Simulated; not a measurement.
# Ta2Co3Ge: what a guessed cell relaxes into, part 2 of 4

The task: take a trial cell of Ta2Co3Ge to zero force and stress.

DFT PBE, scalar-relativistic, plane waves, PAW. Earlier steps stand in the parts before.

### Step 3. Coarse relaxation

input.yaml

```yaml
crystal:
  lattice:
    - [4.76970391, 0.0, 0.0]
    - [-2.38485195, 4.13068475, 0.0]
    - [0.0, 0.0, 5.1652655]
  atoms:
    - { symbol: Ta, position: [0.33333333, 0.66666667, 0.0] }
    - { symbol: Ta, position: [0.66666667, 0.33333333, 0.0] }
    - { symbol: Co, position: [0.33333333, 0.66666667, 0.5], spin: 3.0 }
    - { symbol: Co, position: [0.66666667, 0.33333333, 0.5], spin: 3.0 }
    - { symbol: Co, position: [0.0, 0.0, 0.0], spin: 3.0 }
    - { symbol: Ge, position: [0.0, 0.0, 0.5] }
basis:
  ecutwfc: 420
kpoints:
  mp_grid: { grid: [6, 6, 4] }
hamiltonian:
  xc: pbe
scf:
  occupations: { method: gaussian, width: 0.1 }
  lower_state_search: "off"
output:
  forces: true
  stress: true
  eigenvalues: true
  populations: true
magnetization:
  spin_polarized: true
relax:
  adjacent_minimum: "off"
  f_tol: 0.04
  max_steps: 70
  cell: { stress_tol: 0.4 }
```

Started as:

```console
$ dft run input.yaml --threads 1 --pin off --max-ram 2560MiB --backend cpu --events-out ev --progress --plain --runs-dir out
```

Log:

```text
Warning: RAYON_NUM_THREADS=1 ignored (pool sized by the plan → 1); use --threads N
Engine: dft, aarch64-unknown-linux-gnu
Pseudopotentials: kind: paw
Pseudopotential: Ta, paw, valence charge 13, recommended cutoff 420 eV (normal), Ta.paw
Pseudopotential: Co, paw, valence charge 17, recommended cutoff 420 eV (normal), Co.paw
Pseudopotential: Ge, paw, valence charge 14, recommended cutoff 420 eV (normal), Ge.paw
Functional definition: PBE
  parameter kappa = 0.804
  parameter beta = 0.06672455060314922
  exchange = pbe_x(kappa = kappa, mu = beta*pi^2/3)
  correlation = pbe_c(beta = beta)
Crystal: 6 atoms, lattice volume = 101.767 Å³
Basis set: ecut = 420 eV, 1967 PW (Γ), exchange–correlation on 64×64×72 points (8 copies of the dense FFT grid, shifted against one another)
Bands: 60, of which v1, the nominal top of the filled ones, is band 46 counted from 1 (45 counted from 0)
Symmetry: 24 space group operations
Space group: P6/mmm (ITA 191), of the structure as read, at distance tolerance 4.7e-5 Å
Magnetic group: BNS 191.233 (UNI 1463), of the structure as read, at distance tolerance 4.7e-5 Å
k-points: 21 of 144
Non-local potential: Ta, projectors of the file, l = 0: 3, l = 1: 2, l = 2: 2, l = 3: 1
Non-local potential: Co, projectors of the file, l = 0: 3, l = 1: 2, l = 2: 3, l = 3: 1
Non-local potential: Ge, projectors of the file, l = 0: 2, l = 1: 2, l = 2: 3, l = 3: 1
PAW form: soft (Blöchl's): semilocal exchange-correlation on the pseudo side does not see the compensation charge
PAW one-centre angular grid: Ta, 590 points (default); XC on 64 Gauss nodes
PAW one-centre angular grid: Co, 590 points (default); XC on 64 Gauss nodes
PAW one-centre angular grid: Ge, 590 points (default); XC on 64 Gauss nodes
Initial density: superposition of atomic densities (chi_scale 0.1, normalization cell)
Starting moments: Σ|m| = 9 μB on 3 of 6 sites
Initial wavefunctions: pseudopotential atomic-orbital guess
Functional: x = pbe(κ = 0.804, μ = 0.2195149727645171), c = pbe(β = 0.06672455060314922)
SCF iter   1: F=—  HF=-39534.473897 eV  |F-HF|=—  |Δ(HF+E_count)|=         —  Δρ=2.05e-1 (↑6.62e-2 ↓2.05e-1)  dr2=2.62e1  dr2_m=1.62e1  M=3.219 μB ∫|m|=3.855 μB  β_m=0.30  ethr=3.10e-3  ⟨swp⟩=5.9  Hψ=8066  notcnv=0  defer=1
preconditioner: auto → Kerker (q_TF=auto, 2.678 Å⁻¹)  [metal: Δε(μ)=0.013 eV  Ē_g=9.898 eV  σ=0.100 eV  W_gap=0.07  n_scr=28 (ndim 8)  ℏωp=26.3 eV  f_vac=0.000  D(μ)=6.17/eV (n_scr^D=70)]
spin=Collinear: Kerker preconditioning applied to the charge; magnetization (m = ρ↑ − ρ↓) channel mixes plain (no charge-response kernel on spin).
SCF iter   2: F=—  HF=-39534.392098 eV  |F-HF|=—  |Δ(HF+E_count)|=   8.18e-2  Δρ=1.27e-1 (↑1.27e-1 ↓7.18e-2)  dr2=2.80e1  dr2_m=1.50e0  M=7.026 μB ∫|m|=7.532 μB  β_m=0.30  ethr=3.10e-3  ⟨swp⟩=3.1  Hψ=5363  notcnv=0  defer=248
SCF iter   3: F=—  HF=-39532.824046 eV  |F-HF|=—  |Δ(HF+E_count)|=    1.57e0  Δρ=9.51e-2 (↑8.66e-2 ↓9.51e-2)  dr2=3.03e0  dr2_m=7.20e0  M=4.844 μB ∫|m|=5.643 μB  β_m=0.30  ethr=3.10e-3  ⟨swp⟩=2.1  Hψ=5138  notcnv=0  defer=191
SCF iter   4: F=—  HF=-39532.902301 eV  |F-HF|=—  |Δ(HF+E_count)|=   7.83e-2  Δρ=1.22e-1 (↑8.73e-2 ↓1.22e-1)  dr2=8.51e0  dr2_m=8.27e0  M=4.745 μB ∫|m|=5.616 μB  β_m=0.30  ethr=3.10e-3  ⟨swp⟩=2.0  Hψ=3027  notcnv=0  defer=202
SCF iter   5: F=—  HF=-39532.606659 eV  |F-HF|=—  |Δ(HF+E_count)|=   2.96e-1  Δρ=7.90e-2 (↑7.90e-2 ↓7.28e-2)  dr2=1.69e0  dr2_m=5.02e0  M=5.293 μB ∫|m|=6.233 μB  β_m=0.30  ethr=3.10e-3  ⟨swp⟩=2.0  Hψ=3361  notcnv=0  defer=216
SCF iter   6: F=—  HF=-39532.918226 eV  |F-HF|=—  |Δ(HF+E_count)|=   3.12e-1  Δρ=7.22e-2 (↑6.45e-2 ↓7.22e-2)  dr2=4.62e-1  dr2_m=4.27e0  M=4.748 μB ∫|m|=5.610 μB  β_m=0.30  ethr=1.86e-3  ⟨swp⟩=1.5  Hψ=2583  notcnv=0  defer=205
Mixer restart at iter 6: flushing history
spin-set hold released at iteration 6 (the charge has settled, or the pull on large starting moments outlasts its swing): the magnetisation degrees of freedom join the quasi-Newton model from the next iteration; the mixer history was flushed
SCF iter   7: F=—  HF=-39533.273858 eV  |F-HF|=—  |Δ(HF+E_count)|=   3.56e-1  Δρ=8.23e-2 (↑5.50e-2 ↓8.23e-2)  dr2=3.97e0  dr2_m=3.62e0  M=4.481 μB ∫|m|=5.319 μB  β_m=0.63  ethr=5.08e-4  ⟨swp⟩=2.0  Hψ=3304  notcnv=0  defer=200
SCF iter   8: F=—  HF=-39538.200586 eV  |F-HF|=—  |Δ(HF+E_count)|=    4.93e0  Δρ=2.77e-1 (↑1.48e-1 ↓2.77e-1)  dr2=1.55e2  dr2_m=9.62e0  M=2.973 μB ∫|m|=3.857 μB  β_m=0.09  ethr=5.08e-4  ⟨swp⟩=3.0  Hψ=5607  notcnv=0  defer=204  recentre
SCF iter   9: F=—  HF=-39533.478830 eV  |F-HF|=—  |Δ(HF+E_count)|=    4.72e0  Δρ=6.32e-2 (↑4.26e-2 ↓6.32e-2)  dr2=5.88e-1  dr2_m=2.58e0  M=3.810 μB ∫|m|=4.614 μB  β_m=0.20  ethr=5.08e-4  ⟨swp⟩=3.1  Hψ=5406  notcnv=0  defer=225
SCF iter  10: F=—  HF=-39533.986412 eV  |F-HF|=—  |Δ(HF+E_count)|=   5.08e-1  Δρ=2.56e-2 (↑2.56e-2 ↓1.30e-2)  dr2=4.47e-1  dr2_m=1.82e-1  M=2.832 μB ∫|m|=3.383 μB  β_m=0.27  ethr=5.08e-4  ⟨swp⟩=2.2  Hψ=4040  notcnv=0  defer=227
SCF iter  11: F=—  HF=-39533.995756 eV  |F-HF|=—  |Δ(HF+E_count)|=   9.34e-3  Δρ=1.10e-2 (↑1.01e-2 ↓1.10e-2)  dr2=6.25e-2  dr2_m=8.46e-2  M=2.100 μB ∫|m|=2.582 μB  β_m=0.41  ethr=4.91e-4  ⟨swp⟩=2.0  Hψ=2977  notcnv=0  defer=224
SCF iter  12: F=—  HF=-39534.011071 eV  |F-HF|=—  |Δ(HF+E_count)|=   1.53e-2  Δρ=1.41e-2 (↑2.69e-3 ↓1.41e-2)  dr2=2.01e-1  dr2_m=4.80e-2  M=1.957 μB ∫|m|=2.421 μB  β_m=0.70  ethr=6.87e-5  ⟨swp⟩=2.1  Hψ=4792  notcnv=0  defer=208
SCF iter  13: F=—  HF=-39534.013549 eV  |F-HF|=—  |Δ(HF+E_count)|=   2.48e-3  Δρ=6.76e-3 (↑6.76e-3 ↓6.52e-3)  dr2=3.70e-2  dr2_m=3.07e-2  M=2.053 μB ∫|m|=2.486 μB  β_m=0.85  ethr=6.87e-5  ⟨swp⟩=2.0  Hψ=3009  notcnv=0  defer=198
SCF iter  14: F=—  HF=-39534.020930 eV  |F-HF|=—  |Δ(HF+E_count)|=   7.38e-3  Δρ=8.14e-3 (↑3.31e-3 ↓8.14e-3)  dr2=6.36e-2  dr2_m=2.24e-2  M=1.970 μB ∫|m|=2.617 μB  β_m=0.86  ethr=4.07e-5  ⟨swp⟩=1.7  Hψ=3009  notcnv=0  defer=198
SCF iter  15: F=—  HF=-39534.019806 eV  |F-HF|=—  |Δ(HF+E_count)|=   1.12e-3  Δρ=4.42e-3 (↑4.42e-3 ↓3.32e-3)  dr2=4.42e-3  dr2_m=1.30e-2  M=1.919 μB ∫|m|=2.614 μB  β_m=0.93  ethr=4.07e-5  ⟨swp⟩=1.5  Hψ=2453  notcnv=0  defer=198
SCF iter  16: F=—  HF=-39534.023156 eV  |F-HF|=—  |Δ(HF+E_count)|=   3.35e-3  Δρ=6.49e-3 (↑2.43e-3 ↓6.49e-3)  dr2=4.61e-2  dr2_m=1.17e-2  M=2.000 μB ∫|m|=2.751 μB  β_m=0.29  ethr=4.86e-6  ⟨swp⟩=2.0  Hψ=3404  notcnv=0  defer=198  recentre
SCF iter  17: F=—  HF=-39534.022769 eV  |F-HF|=—  |Δ(HF+E_count)|=   3.87e-4  Δρ=3.79e-3 (↑2.72e-3 ↓3.79e-3)  dr2=2.91e-3  dr2_m=9.35e-3  M=1.926 μB ∫|m|=2.736 μB  β_m=0.35  ethr=4.86e-6  ⟨swp⟩=2.0  Hψ=3364  notcnv=0  defer=198
SCF iter  18: F=—  HF=-39534.027661 eV  |F-HF|=—  |Δ(HF+E_count)|=   4.89e-3  Δρ=3.25e-3 (↑3.25e-3 ↓1.22e-3)  dr2=9.53e-3  dr2_m=3.66e-3  M=1.851 μB ∫|m|=2.938 μB  β_m=0.94  ethr=3.20e-6  ⟨swp⟩=2.0  Hψ=3886  notcnv=0  defer=198
SCF iter  19: F=—  HF=-39534.031485 eV  |F-HF|=—  |Δ(HF+E_count)|=   3.82e-3  Δρ=4.23e-3 (↑4.23e-3 ↓3.48e-3)  dr2=5.27e-2  dr2_m=2.39e-4  M=1.728 μB ∫|m|=3.253 μB  β_m=0.85  ethr=3.20e-6  ⟨swp⟩=2.0  Hψ=4421  notcnv=0  defer=200  recentre
SCF iter  20: F=—  HF=-39534.028351 eV  |F-HF|=—  |Δ(HF+E_count)|=   3.13e-3  Δρ=1.68e-3 (↑5.37e-4 ↓1.68e-3)  dr2=3.05e-3  dr2_m=8.27e-4  M=1.689 μB ∫|m|=3.236 μB  β_m=0.79  ethr=3.20e-6  ⟨swp⟩=2.0  Hψ=4006  notcnv=0  defer=200
SCF iter  21: F=—  HF=-39534.028980 eV  |F-HF|=—  |Δ(HF+E_count)|=   6.29e-4  Δρ=8.89e-4 (↑8.89e-4 ↓5.25e-4)  dr2=1.54e-3  dr2_m=1.12e-4  M=1.769 μB ∫|m|=3.128 μB  β_m=0.89  ethr=3.20e-6  ⟨swp⟩=2.0  Hψ=3093  notcnv=0  defer=200
SCF iter  22: F=—  HF=-39534.028933 eV  |F-HF|=—  |Δ(HF+E_count)|=   4.71e-5  Δρ=3.26e-4 (↑1.87e-4 ↓3.26e-4)  dr2=2.40e-4  dr2_m=6.50e-6  M=1.776 μB ∫|m|=3.125 μB  β_m=0.92  ethr=1.69e-6  ⟨swp⟩=1.2  Hψ=2362  notcnv=0  defer=201
SCF iter  23: F=—  HF=-39534.028918 eV  |F-HF|=—  |Δ(HF+E_count)|=   1.46e-5  Δρ=2.13e-4 (↑1.51e-4 ↓2.13e-4)  dr2=1.29e-4  dr2_m=2.33e-6  M=1.769 μB ∫|m|=3.124 μB  β_m=0.71  ethr=2.64e-7  ⟨swp⟩=1.7  Hψ=2463  notcnv=0  defer=201
SCF iter  24: F=—  HF=-39534.028913 eV  |F-HF|=—  |Δ(HF+E_count)|=   5.49e-6  Δρ=1.64e-4 (↑1.32e-4 ↓1.64e-4)  dr2=8.20e-5  dr2_m=2.23e-6  M=1.771 μB ∫|m|=3.124 μB  β_m=0.80  ethr=1.42e-7  ⟨swp⟩=1.0  Hψ=2300  notcnv=0  defer=201
SCF iter  25: F=—  HF=-39534.028919 eV  |F-HF|=—  |Δ(HF+E_count)|=   6.60e-6  Δρ=1.04e-4 (↑8.66e-5 ↓1.04e-4)  dr2=3.23e-5  dr2_m=1.17e-6  M=1.772 μB ∫|m|=3.124 μB  β_m=0.80  ethr=9.01e-8  ⟨swp⟩=1.0  Hψ=2300  notcnv=0  defer=201
SCF iter  26: F=—  HF=-39534.028919 eV  |F-HF|=—  |Δ(HF+E_count)|=   8.70e-7  Δρ=8.81e-6 (↑8.81e-6 ↓7.23e-6)  dr2=2.07e-7  dr2_m=1.75e-9  M=1.773 μB ∫|m|=3.125 μB  β_m=0.90  ethr=3.55e-8  ⟨swp⟩=1.0  Hψ=2303  notcnv=0  defer=201
iter 27 did not close the SCF: its close was put off until two iterations running show no level that it waits for move by more than its bar (scf_convergence_deferred on its scf_iter line)
SCF iter  27: F=-39534.028919 eV  HF=-39534.028919 eV  |F-HF|=1.65e-9  |Δ(HF+E_count)|=   7.14e-9  Δρ=9.94e-7 (↑9.94e-7 ↓8.87e-7)  dr2=2.22e-9  dr2_m=1.78e-10  M=1.773 μB ∫|m|=3.125 μB  β_m=0.91  ethr=1.10e-10  ⟨swp⟩=9.5  Hψ=8658  notcnv=0
iter 28 did not close the SCF: its close was put off until two iterations running show no level that it waits for move by more than its bar (scf_convergence_deferred on its scf_iter line)
SCF iter  28: F=-39534.028919 eV  HF=-39534.028919 eV  |F-HF|=1.43e-8  |Δ(HF+E_count)|=  7.42e-10  Δρ=2.74e-6 (↑2.74e-6 ↓1.59e-6)  dr2=1.58e-8  dr2_m=4.28e-10  M=1.773 μB ∫|m|=3.125 μB  β_m=0.91  ethr=2.44e-12  ⟨swp⟩=1.0  Hψ=6895  notcnv=0
SCF iter  29: F=-39534.028919 eV  HF=-39534.028919 eV  |F-HF|=4.44e-9  |Δ(HF+E_count)|=  5.68e-10  Δρ=1.57e-6 (↑1.57e-6 ↓8.18e-7)  dr2=4.85e-9  dr2_m=1.41e-10  M=1.773 μB ∫|m|=3.125 μB  ethr=2.44e-12  ⟨swp⟩=1.0  Hψ=6864  notcnv=0
SCF 1 converged in 29 iterations: F = -39534.028919 eV  dr2 = 4.85e-9
relax step   1: F+E_penalty+E_count = -39534.02891856 eV  Δ(F+E_penalty+E_count) = +0.000e0 eV  max|allowed force component| = 1.110e-16 eV/Å  Δτ_max = 0.0000 Å  P = -16.078 GPa  Ω = 101.767 Å³  (29 SCF iters, dr2 threshold 1.00e-7 eV, accepted)
[... 30 lines left out ...]
relax step   2: F+E_penalty+E_count = -39534.82128564 eV  Δ(F+E_penalty+E_count) = -7.924e-1 eV  max|allowed force component| = 1.419e-16 eV/Å  Δτ_max = 0.0000 Å  P = +0.362 GPa  Ω = 88.014 Å³  energy of the carried Pulay correction = +6.862e-3 eV  (18 SCF iters, dr2 threshold 6.00e-7 eV, accepted)
[... 19 lines left out ...]
relax step   3: F+E_penalty+E_count = -39534.83804506 eV  Δ(F+E_penalty+E_count) = -1.676e-2 eV  max|allowed force component| = 2.220e-16 eV/Å  Δτ_max = 0.0000 Å  P = -0.134 GPa  Ω = 88.221 Å³  energy of the carried Pulay correction = +6.756e-3 eV  (12 SCF iters, dr2 threshold 6.00e-7 eV, accepted)
[... 19 lines left out ...]
relax step   4: F+E_penalty+E_count = -39534.83949147 eV  Δ(F+E_penalty+E_count) = -1.446e-3 eV  max|allowed force component| = 1.820e-16 eV/Å  Δτ_max = 0.0000 Å  P = +0.147 GPa  Ω = 88.060 Å³  energy of the carried Pulay correction = +6.844e-3 eV  (11 SCF iters, dr2 threshold 6.00e-7 eV, accepted)
[... 16 lines left out ...]
relax step   5: F+E_penalty+E_count = -39534.83388487 eV  Δ(F+E_penalty+E_count) = +5.607e-3 eV  max|allowed force component| = 1.434e-16 eV/Å  Δτ_max = 0.0000 Å  P = +0.132 GPa  Ω = 88.060 Å³  stress off target by 2.17e-1 GPa  SCF on the basis re-selected at this cell (its energy is not comparable with the rows above)  (10 SCF iters)
basis re-selected at this cell: Δ(F+E_penalty+E_count) = +5.607e-3 eV, ΔP = -0.015 GPa vs the last step (what re-selecting the basis moved, of the pressure what is left beyond the Pulay correction that the steps carried, after the strain that the cell walked since its last selection, with what the two solves' SCF thresholds leave and, on support functions, any second-order correction that the steps lacked; it is no measure of the basis error at this ecutwfc). This SCF's stress stands 2.17e-1 GPa from its target on what of the cell is left free (relax.cell.stress_tol is 4.00e-1 GPa) and its largest allowed force component is 1.43e-16 eV/Å (relax.f_tol is 4.00e-2 eV/Å): within both
SCF converged after 10 iterations
Magnetization: 1.5284 μB (46.2642 up, 44.7358 down)
Absolute magnetization: 1.9652 μB (∫|ρ↑−ρ↓|, with the PAW one-centre terms)
Spin contamination: 0.1270 ħ² per cell (⟨S²⟩ above its minimum at these occupations)
Per-site moments (μB) at R_I (Å): [(-0.009484931535773178, 1.0053710918364789), (-0.009484931535773271, 1.0053710918364789), (0.808366966614277, 1.0053710918364789), (0.8083669666142769, 1.0053710918364789), (-0.09151405988211812, 1.0053710918364789), (0.013791129109510525, 1.0053710918364789)]
Free energy (F): -39534.833885 eV
Harris-Foulkes:  -39534.833885 eV  (|F-HF|=7.71e-10)
Internal energy: -39534.805449 eV  (E = F + TS)
E sigma→0 (E₀):  -39534.819667 eV
Entropy (-TS):   -0.028436 eV (-4.739 meV/atom)
Fermi energy:    17.056497 eV
--- Per-component energies (eV) ---
  E_band       = -1094.609138
  E_kinetic    = 2212.467381
  E_local      = -13009.189943  (includes V_loc(G=0)·N_el)
  E_nonlocal   = 1825.930218
  E_hartree    = 5494.599933
  E_xc         = -988.068514
  E_vxc        = -1086.565305  (∫ρ·V_xc dr)
  E_paw        = -23370.605878  (= ΣΔE_a)
  E_vpaw       = -2026.449624  (= ΣTr[D̂ρ^β])
  E_aug_tail   = 0.000782  (compensation charges beyond the density's cutoff)
  E_ewald      = -11699.939428
  E_smearing   = -0.028436  (= −TS)
  E_closure    = 0.000000  (closes the sum)
  Σ components = -39534.833885   (vs F -39534.833885, Δ=0.00e0)
--- Forces (eV/Å), atoms counted from 1 ---
  atom   1  Ta    -0.00000000    -0.00000000     0.00000000
  atom   2  Ta     0.00000000     0.00000000    -0.00000000
  atom   3  Co     0.00000000     0.00000000    -0.00000000
  atom   4  Co    -0.00000000    -0.00000000     0.00000000
  atom   5  Co    -0.00000000     0.00000000     0.00000000
  atom   6  Ge     0.00000000     0.00000000     0.00000000
  max |Σ_I F_I| component: 2.78e-17 eV/Å
--- Stress (GPa, compression-positive) ---
        0.089104      -0.000000       0.000000
       -0.000000       0.089104      -0.000000
        0.000000      -0.000000       0.216710
  P = ⅓ Tr σ = 0.1316 GPa (1.316 kbar)
--- Band table (eV; the first three rows and the last of 42) ---
  k-point 0 ↑: bands = ["-78.1195", "-78.1068", "-77.3853", "-50.7135", "-50.5120", "-41.5038", "-41.5038", "-41.4418", "-41.4418", "-41.3280", "-41.3148", "-40.8072", "-40.8072", "-40.4881", "-17.7434", "-17.7434", "-17.4144", "-17.1268", "-16.6813", "-16.6813", "-7.5726", "-7.5507", "-7.5507", "-7.5359", "-7.5359", "6.5063", "11.8041", "13.2360", "13.3107", "13.3107", "13.7287", "13.7287", "13.9408", "14.3523", "14.7726", "14.7726", "14.9127", "14.9127", "15.6079", "15.6079", "15.7345", "16.2031", "16.2031", "16.2480", "16.2480", "17.4874", "17.4874", "18.0502", "18.0502", "18.1171", "19.7562", "19.9559", "19.9559", "20.6101", "20.6101", "20.6191", "20.6191", "22.3741", "23.4252", "26.6431"]
[... 3 lines left out ...]
--- Relaxed structure (4 steps of the walk, 4 accepted, 1 SCFs on fresh bases) ---
  F+E_penalty+E_count = -39534.83388487 eV   max|allowed force component| = 1.434e-16 eV/Å   (the final SCF, on the basis selected at the relaxed cell)
  cell:  # Å, volume = 88.0600 Å³
    - [4.567281397473736, -2.7642398940944953e-9, -7.870274073020743e-34]
    - [-2.283640696342966, 3.9553817178264676, 2.515166765126611e-34]
    - [-2.130743120521623e-34, -1.4204954136810818e-34, 4.874526505873837]
  atoms:
    - { symbol: Ta, position: [0.33333333333333326, 0.6666666666666666, -8.128232455021435e-35] }
    - { symbol: Ta, position: [0.6666666666666665, 0.33333333333333326, -1.0147900278891775e-34] }
    - { symbol: Co, position: [0.33333333333333326, 0.6666666666666666, 0.5] }
    - { symbol: Co, position: [0.6666666666666665, 0.33333333333333326, 0.5] }
    - { symbol: Co, position: [3.2546114614861176e-34, -3.6263854558399417e-34, 3.1165473151936673e-34] }
    - { symbol: Ge, position: [-5.016432825493314e-34, 7.019646133272915e-34, 0.5] }
--- Löwdin populations: 6 sites ---
  site symbol       q [e]    m [muB]
     0     Ta     12.9986    -0.0138
     1     Ta     12.9986    -0.0138
     2     Co     16.6267     0.8015
     3     Co     16.6267     0.8015
     4     Co     16.6662    -0.0909
     5     Ge     14.4561     0.0563
  spilling = 0.006893 (of n_electrons = 91.000000)
```

Wall time 2.1 min (1 thread of Arm Neoverse V1, shared host); peak memory 0.58 GiB.

The steps of the relaxation:

| step | E - E(step 1) (eV/cell) | largest force component (eV/Å) | pressure (GPa) | volume (Å³) |
| --- | --- | --- | --- | --- |
| 1 | 0.0000 | 0.0000 | -16.08 | 101.77 |
| 2 | -0.7924 | 0.0000 | 0.36 | 88.01 |
| 3 | -0.8091 | 0.0000 | -0.13 | 88.22 |
| 4 | -0.8106 | 0.0000 | 0.15 | 88.06 |
| 5 | -0.8050 | 0.0000 | 0.13 | 88.06 |

Step 1 is the start. Step 5 repeats the geometry before it on a plane-wave basis chosen anew for that cell, so its energy need not be comparable with the rows above.

|  | before | after | change |
| --- | --- | --- | --- |
| a (Å) | 4.770 | 4.567 | -4.2 % |
| b (Å) | 4.770 | 4.567 | -4.2 % |
| c (Å) | 5.165 | 4.875 | -5.6 % |
| volume (Å³/atom) | 16.96 | 14.68 | -13.5 % |
| shortest distance (Å) | 2.583 | 2.437 | -5.6 % |
| space group (0.01 Å) | P6/mmm | P6/mmm | same |

The run keeps the 24 symmetry operations of the start, so it could not have lowered the symmetry.

Site by site:

| atom | moment in the atom's sphere (μB) | Löwdin electrons |
| --- | --- | --- |
| Ta1 | -0.01 | 13.00 |
| Ta2 | -0.01 | 13.00 |
| Co3 | 0.81 | 16.63 |
| Co4 | 0.81 | 16.63 |
| Co5 | -0.09 | 16.67 |
| Ge6 | 0.01 | 14.46 |

The Löwdin counts miss 0.63 of the 91 electrons, which the atomic orbitals do not span, so they are no charges.

[end of part 2 of 4]
